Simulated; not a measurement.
# C2H6OSSi, SMILES OC1([SiH3])CS1: energies of removing a hydrogen

Program: the DFT code, driven from Python.

The script, `bde_c2h6ossi.py`:
```python
import dft as az


def total_energy(molecule, charge=0, unpaired=0):
    calc = (
        molecule.calculation()
        .basis(gaussian="def2-TZVP")
        .functional("r2scan0")
    )
    if charge:
        calc = calc.charge(charge)
    if unpaired:
        calc = calc.spin("collinear", total=unpaired)
    return calc.run(threads=1, pin="off").report["free_energy_ev"]

def without(molecule, index):
    rest = az.Crystal.molecule()
    for i, site in enumerate(molecule.cartesian_sites):
        if i != index:
            rest = rest.atom(site.symbol, site.position_ang)
    return rest

geometry_ang = [
    ("O", (0.727, 1.5039, 0.6541)),
    ("C", (-0.0375, 0.4223, 0.0938)),
    ("Si", (0.3361, -1.2801, 0.7844)),
    ("C", (-0.3139, 0.5346, -1.3629)),
    ("S", (-1.6915, 0.7426, -0.2689)),
    ("H", (0.0425, 2.2346, 0.9505)),
    ("H", (1.8376, -1.594, 0.6196)),
    ("H", (-0.3616, -2.3283, 0.0902)),
    ("H", (0.0573, -1.3345, 2.2924)),
    ("H", (-0.0724, 1.4084, -1.8805)),
    ("H", (-0.4583, -0.3665, -1.9521)),
]
geometry = az.Crystal.molecule()
for symbol, xyz in geometry_ang:
    geometry = geometry.atom(symbol, xyz)

whole = total_energy(geometry, 0)
hydrogen = total_energy(az.Crystal.molecule().atom("H", (0, 0, 0)), 0, 1)
print(f"E(molecule) = {whole:.5f} eV, E(H) = {hydrogen:.5f} eV")
for index in [5, 8, 10]:
    radical = total_energy(without(geometry, index), 0, 1)
    print(f"H{index}: homolysis {23.060548 * (radical + hydrogen - whole):.1f} kcal/mol")
    anion = total_energy(without(geometry, index), -1)
    print(f"H{index}: loss of a proton {23.060548 * (anion - whole):.1f} kcal/mol")
```

`python bde_c2h6ossi.py` gives:
```text
E(molecule) = -22928.13510 eV, E(H) = -13.60215 eV
H5: homolysis 101.7 kcal/mol
H5: loss of a proton 368.0 kcal/mol
H8: homolysis 92.3 kcal/mol
H8: loss of a proton 388.8 kcal/mol
H10: homolysis 106.0 kcal/mol
H10: loss of a proton 397.8 kcal/mol
```

Notes:
- Total energies depend on the basis set; only differences at equal settings carry meaning.
- The geometry is a force-field or estimated start, not a minimum of this method, and the basis set is short of its limit. All parts are taken at fixed geometry, without zero-point energy.
- Anions want diffuse functions, which this basis lacks.
- Timing: 4.5 min on 1 thread of Arm Neoverse V1 (shared host), peak memory 0.97 GiB.
